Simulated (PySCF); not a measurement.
# HF/STO-3G run of C2H7BCl− (SMILES CC[BH2-]Cl)

What is the vertical ionisation energy of C2H7BCl− at HF/STO-3G? The job is set up through a Python script.

The results are computed with PySCF 2.14.0.

## (1) The system as given

C2H7BCl− has 11 atoms, charge -1, and is taken as a singlet. As SMILES, `CC[BH2-]Cl`. The shape is that of a GFN2-xTB optimisation. This is one conformer, not always the lowest.

Bond lengths: C1–C2 1.526 Å, C2–B3 1.637 Å, B3–Cl4 1.893 Å, C1–H5 1.090 Å, C1–H6 1.096 Å, C1–H7 1.090 Å, C2–H8 1.097 Å, C2–H9 1.097 Å, B3–H10 1.208 Å, B3–H11 1.208 Å. Some angles: C1–C2–B3 112.3°, C2–B3–Cl4 107.0°, C1–C2–H8 108.4°, C1–C2–H9 108.4°, B3–C2–H8 110.7°, B3–C2–H9 110.7°, C2–C1–H5 110.2°, C2–C1–H6 112.3°, C2–C1–H7 110.2°, C2–B3–H10 112.7°.

## (2) A single-point energy at HF/STO-3G

Input file job.py:

```python
from pyscf import gto

mol = gto.M(
    atom=[
    ('C', (0.055680, 1.377640, 0.162050)),
    ('C', (-0.601650, 0.007010, 0.025380)),
    ('B', (0.496790, -1.192550, -0.163010)),
    ('Cl', (-0.473090, -2.811970, -0.311800)),
    ('H', (0.651440, 1.598610, -0.723690)),
    ('H', (-0.679580, 2.179800, 0.289090)),
    ('H', (0.724530, 1.389410, 1.022690)),
    ('H', (-1.220590, -0.170170, 0.913460)),
    ('H', (-1.292500, 0.037680, -0.826130)),
    ('H', (1.126200, -1.090810, -1.188690)),
    ('H', (1.212780, -1.324640, 0.800660)),
],
    verbose=3,
    spin=0,
    basis='sto-3g',
    max_memory=1860,
    charge=-1,
)

mf = mol.RHF()
mf.conv_tol = 1e-10
mf.kernel()
if not mf.converged:
    mf = mf.newton().run(mf.mo_coeff, mf.mo_occ)

e_final = mf.e_tot
print('Final energy', e_final)
```

Command:

```bash
$ OMP_NUM_THREADS=1 python job.py
```

Log:

```text
converged SCF energy = -557.82489500256
Final energy -557.82489500256
```

Run time: 0.71 s. Hardware: 1 thread of Arm Neoverse V2, shared host; peak memory 0.12 GiB.

## (3) Doublet neutral C2H7BCl

Input file input.py:

```python
from pyscf import gto

mol = gto.M(
    atom='''
C        0.055680       1.377640       0.162050
C       -0.601650       0.007010       0.025380
B        0.496790      -1.192550      -0.163010
Cl      -0.473090      -2.811970      -0.311800
H        0.651440       1.598610      -0.723690
H       -0.679580       2.179800       0.289090
H        0.724530       1.389410       1.022690
H       -1.220590      -0.170170       0.913460
H       -1.292500       0.037680      -0.826130
H        1.126200      -1.090810      -1.188690
H        1.212780      -1.324640       0.800660
''',
    verbose=4,
    max_memory=1860,
    basis='sto-3g',
    spin=1,
)

hf = mol.UHF()
hf.conv_tol = 1e-10
hf.kernel()
if not hf.converged:
    hf = hf.newton().run(hf.mo_coeff, hf.mo_occ)

energy = hf.e_tot
print('Final energy', energy)
```

Command:

```bash
$ OMP_NUM_THREADS=1 python input.py
```

Log:

```text
PySCF version 2.14.0

[INPUT] num. atoms = 11
[INPUT] num. electrons = 41
[INPUT] charge = 0
[INPUT] spin (= nelec alpha-beta = 2S) = 1
[INPUT] symmetry False subgroup None
[INPUT] Mole.unit = angstrom
[INPUT] Symbol           X                Y                Z      unit          X                Y                Z       unit  Magmom
[INPUT]  1 C      0.055680000000   1.377640000000   0.162050000000 AA    0.105219950616   2.603362298246   0.306230118486 Bohr   0.0
[INPUT]  2 C     -0.601650000000   0.007010000000   0.025380000000 AA   -1.136953722845   0.013246980133   0.047961249041 Bohr   0.0
[INPUT]  3 B      0.496790000000  -1.192550000000  -0.163010000000 AA    0.938797041423  -2.253592889850  -0.308044255565 Bohr   0.0
[INPUT]  4 Cl    -0.473090000000  -2.811970000000  -0.311800000000 AA   -0.894010532270  -5.313853170493  -0.589216605639 Bohr   0.0
[INPUT]  5 H      0.651440000000   1.598610000000  -0.723690000000 AA    1.231043186587   3.020935079991  -1.367575899086 Bohr   0.0
[INPUT]  6 H     -0.679580000000   2.179800000000   0.289090000000 AA   -1.284220079732   4.119225006327   0.546300925351 Bohr   0.0
[INPUT]  7 H      0.724530000000   1.389410000000   1.022690000000 AA    1.369163269031   2.625604374732   1.932604010331 Bohr   0.0
[INPUT]  8 H     -1.220590000000  -0.170170000000   0.913460000000 AA   -2.306580810383  -0.321574694617   1.726189225745 Bohr   0.0
[INPUT]  9 H     -1.292500000000   0.037680000000  -0.826130000000 AA   -2.442471016000   0.071204880374  -1.561159443287 Bohr   0.0
[INPUT] 10 H      1.126200000000  -1.090810000000  -1.188690000000 AA    2.128209561485  -2.061332153937  -2.246298547009 Bohr   0.0
[INPUT] 11 H      1.212780000000  -1.324640000000   0.800660000000 AA    2.291822049350  -2.503206813644   1.513028118894 Bohr   0.0

nuclear repulsion = 142.834301729698
number of shells = 21
number of NR pGTOs = 93
number of NR cGTOs = 31
basis = sto-3g
ecp = {}

******** <class 'pyscf.scf.uhf.UHF'> ********
method = UHF
initial guess = minao
damping factor = 0
level_shift factor = 0
DIIS = <class 'pyscf.scf.diis.CDIIS'>
diis_start_cycle = 1
diis_space = 8
diis_damp = 0
SCF conv_tol = 1e-10
SCF conv_tol_grad = None
SCF max_cycles = 50
direct_scf = True
direct_scf_tol = 1e-13
number electrons alpha = 21  beta = 20
Set gradient conv threshold to 1e-05
init E= -557.731879564578
[... the frontier-level lines of each cycle are left out ...]

cycle= 1 E= -557.674212582209  delta_E= 0.0577  |g|= 0.231  |ddm|=  2.5
cycle= 2 E= -557.740497580859  delta_E= -0.0663  |g|= 0.084  |ddm|= 0.577
cycle= 3 E= -557.747506302185  delta_E= -0.00701  |g|= 0.0289  |ddm|= 0.135
cycle= 4 E= -557.749802709977  delta_E= -0.0023  |g|= 0.0162  |ddm|= 0.0956
cycle= 5 E= -557.750966334394  delta_E= -0.00116  |g|= 0.0128  |ddm|= 0.0725
cycle= 6 E= -557.75193752809  delta_E= -0.000971  |g|= 0.0122  |ddm|= 0.0693
cycle= 7 E= -557.752883405109  delta_E= -0.000946  |g|= 0.0119  |ddm|= 0.07
cycle= 8 E= -557.755032697181  delta_E= -0.00215  |g|= 0.0119  |ddm|= 0.162
cycle= 9 E= -557.755708558925  delta_E= -0.000676  |g|= 0.0118  |ddm|= 0.0517
cycle= 10 E= -557.759384526548  delta_E= -0.00368  |g|= 0.00642  |ddm|= 0.323
cycle= 11 E= -557.758295110513  delta_E= 0.00109  |g|= 0.0137  |ddm|= 0.12
cycle= 12 E= -557.760257115916  delta_E= -0.00196  |g|= 0.00587  |ddm|= 0.249
cycle= 13 E= -557.760135389564  delta_E= 0.000122  |g|= 0.0084  |ddm|= 0.0302
cycle= 14 E= -557.760163415849  delta_E= -2.8e-05  |g|= 0.00994  |ddm|= 0.0288
cycle= 15 E= -557.760107744319  delta_E= 5.57e-05  |g|= 0.0108  |ddm|= 0.013
cycle= 16 E= -557.760309971216  delta_E= -0.000202  |g|= 0.00572  |ddm|= 0.0457
cycle= 17 E= -557.760363123939  delta_E= -5.32e-05  |g|= 0.0012  |ddm|= 0.0412
cycle= 18 E= -557.7603668486  delta_E= -3.72e-06  |g|= 0.000171  |ddm|= 0.00807
cycle= 19 E= -557.760366774451  delta_E= 7.41e-08  |g|= 0.000247  |ddm|= 0.00347
cycle= 20 E= -557.760366983538  delta_E= -2.09e-07  |g|= 3.71e-05  |ddm|= 0.00248
cycle= 21 E= -557.760366988048  delta_E= -4.51e-09  |g|= 2.81e-05  |ddm|= 0.000391
cycle= 22 E= -557.760366993083  delta_E= -5.04e-09  |g|= 1.01e-05  |ddm|= 0.000289
cycle= 23 E= -557.760366993744  delta_E= -6.61e-10  |g|= 6.84e-06  |ddm|= 9.9e-05
cycle= 24 E= -557.760366994064  delta_E= -3.2e-10  |g|= 6.1e-06  |ddm|= 5.04e-05
cycle= 25 E= -557.760366994395  delta_E= -3.31e-10  |g|= 5.99e-06  |ddm|= 4.52e-05
cycle= 26 E= -557.760366994791  delta_E= -3.96e-10  |g|= 5.93e-06  |ddm|= 5.45e-05
cycle= 27 E= -557.760366996231  delta_E= -1.44e-09  |g|= 5.79e-06  |ddm|= 0.000202
cycle= 28 E= -557.760367001024  delta_E= -4.79e-09  |g|= 5.29e-06  |ddm|= 0.00072
cycle= 29 E= -557.760367011474  delta_E= -1.04e-08  |g|= 3.99e-06  |ddm|= 0.00198
cycle= 30 E= -557.76036701873  delta_E= -7.26e-09  |g|= 2.21e-06  |ddm|= 0.00237
cycle= 31 E= -557.760367020329  delta_E= -1.6e-09  |g|= 8.66e-07  |ddm|= 0.00139
cycle= 32 E= -557.760367020415  delta_E= -8.61e-11  |g|= 4.07e-07  |ddm|= 0.000318
Extra cycle  E= -557.760367020414  delta_E= 5.68e-13  |g|= 2.79e-07  |ddm|= 8.32e-07
converged SCF energy = -557.760367020414  <S^2> = 0.75355953  2S+1 = 2.0035564
Final energy -557.760367020414
```

Run time: 0.85 s. Hardware: 1 thread of Arm Neoverse V2, shared host; peak memory 0.12 GiB.

## (4) Results

At HF/STO-3G:

| quantity | value |
| --- | --- |
| singlet C2H7BCl−: total energy | -557.82490 Eh |
| singlet C2H7BCl−: HOMO energy | -2.33 eV |
| singlet C2H7BCl−: LUMO energy | 19.92 eV |
| singlet C2H7BCl−: HOMO–LUMO gap (to an unbound level, set by the basis) | 22.24 eV |
| doublet neutral C2H7BCl: total energy | -557.76037 Eh |
| doublet neutral C2H7BCl: dipole moment | 1.96 D |
| doublet neutral C2H7BCl: HOMO energy (highest over α and β) | -9.94 eV |
| doublet neutral C2H7BCl: LUMO energy (lowest over α and β) | -1.13 eV |
| doublet neutral C2H7BCl: ⟨S²⟩ | 0.754 |
| vertical detachment energy (to the doublet neutral) | 1.756 eV |

**Reading.** The vertical ionisation energy comes to 1.76 eV (40 kcal/mol). The negative HOMO energy of the first species, 2.33 eV, lies 0.57 eV above that difference. In a minimal basis such a difference can be off by several eV, whatever the method. Mulliken charges (doublet neutral C2H7BCl) run from -0.17 on C1 to +0.14 on Cl4; they depend strongly on the basis.
